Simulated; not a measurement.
# AlInSb2: a tetragonal deformation path

An exercise on one series of results from a longer session: the logs are not shown, and one member is left open.

Computed with an electronic-structure code (DFT PBE, scalar-relativistic, plane waves, PAW, unless a step's input says otherwise).

### Starting point

The structure is tetragonal, space group P-4m2 (No. 115). Conventional cell: a = 4.506 Å, b = 4.506 Å, c = 6.349 Å, α = 90.00°, β = 90.00°, γ = 90.00°. Around Al (site symmetry -4m2) lie 4 Sb at 2.70 Å. Around In (site symmetry -4m2) lie 4 Sb at 2.82 Å. Sb (site symmetry 2mm) has 2 Al at 2.70 Å and 2 In at 2.82 Å as nearest neighbours.

Structure file:

```cif
data_structure
_symmetry_space_group_name_H-M 'P-4m2'
_symmetry_Int_Tables_number 115
_cell_length_a 4.5062
_cell_length_b 4.5062
_cell_length_c 6.3488
_cell_angle_alpha 90.000
_cell_angle_beta 90.000
_cell_angle_gamma 90.000
_cell_volume 128.92
loop_
_atom_site_label
_atom_site_type_symbol
_atom_site_symmetry_multiplicity
_atom_site_Wyckoff_symbol
_atom_site_fract_x
_atom_site_fract_y
_atom_site_fract_z
_atom_site_occupancy
Al1 Al 1 a 0.00000 0.00000 0.00000 1
In1 In 1 c 0.50000 0.50000 0.50000 1
Sb1 Sb 2 g 0.00000 0.50000 0.23337 1
```

It goes back to an entry of the Materials Project, which need not be the stable form.

The cell is taken as given, not relaxed at this level.

Set-up of the first run:

At fixed volume and fractional coordinates, lengths along (0.000, 0.000, 1.000) are scaled against those across it; ρ is that ratio over its starting value.

File input.yaml:

```yaml
crystal:
  lattice:
    - [4.7570111222, 0.0, 0.0]
    - [0.0, 4.7570111222, 0.0]
    - [0.0, 0.0, 5.6969075175]
  atoms:
    - { symbol: Al, position: [0.0, 0.0, 0.0] }
    - { symbol: In, position: [0.5, 0.5, 0.5] }
    - { symbol: Sb, position: [0.0, 0.5, 0.23336537] }
    - { symbol: Sb, position: [0.5, 0.0, 0.76663463] }
basis:
  ecutwfc: 350.0
kpoints:
  mp_grid: { grid: [4, 4, 4] }
hamiltonian:
  xc: pbe
scf:
  occupations: { method: gaussian, width: 0.05 }
output:
  forces: true
  stress: true
  eigenvalues: true
```

On the command line:

```bash
> dft run input.yaml --threads 1 --pin off --max-ram 2560MiB --backend cpu --events-out ev --progress --plain --runs-dir out
```

Among the steps run: ρ = 0.850; At ρ = 1.200; At ρ = 0.920; Point ρ = 1.100; ρ = 0.960; Point ρ = 1.050; ρ = 0.800; At ρ = 1.300.

One of the session's tables, all rows but one given; the rest of the session is left out.

The scan, with free energies counted from the undisturbed cell:

```
    ρ  ΔE (meV/atom)  pressure (GPa)  gap on the mesh (eV)
0.800           67.7             0.4                  0.00
0.850              ?               ?                     ?
0.920            9.1             1.1                  0.39
0.960            1.2             1.2                  0.50
1.000            0.0             1.3                  0.45
1.050            8.3             1.3                  0.35
1.100           28.1             1.2                  0.20
1.200           97.8             1.3                  0.00
1.300          197.8             0.9                  0.00
```

**Question.** Estimate the row for ρ = 0.850.

Worked estimate for «ΔE (meV/atom)». A straight line through the neighbours (0.800, 67.7) and (0.920, 9.1) gives 67.7 + (9.1 − 67.7) × (0.850 − 0.800) / (0.920 − 0.800) = 43.3; a parabola fitted to 3 rows on both sides gives 36.9.

As computed: ΔE (meV/atom): 37.4; pressure (GPa): 0.7; gap on the mesh (eV): 0.18. In «ΔE (meV/atom)» the line misses by +5.9 and the parabola by -0.5.

Where the gap reads zero, the mesh chosen for the insulator is on the coarse side.

Caveats from the session: The settings are coarse, so take the values as rough. Warnings in the runs' records: cutoff below recommended.

Timing: 8 of the runs behind this (PBE single point; inputs of 4 atoms) took 3.9 to 5.1 s of wall time each (median 4.5 s), on one thread of Arm Neoverse V2. The hosts were shared, so the times are rough. The program was a development build.
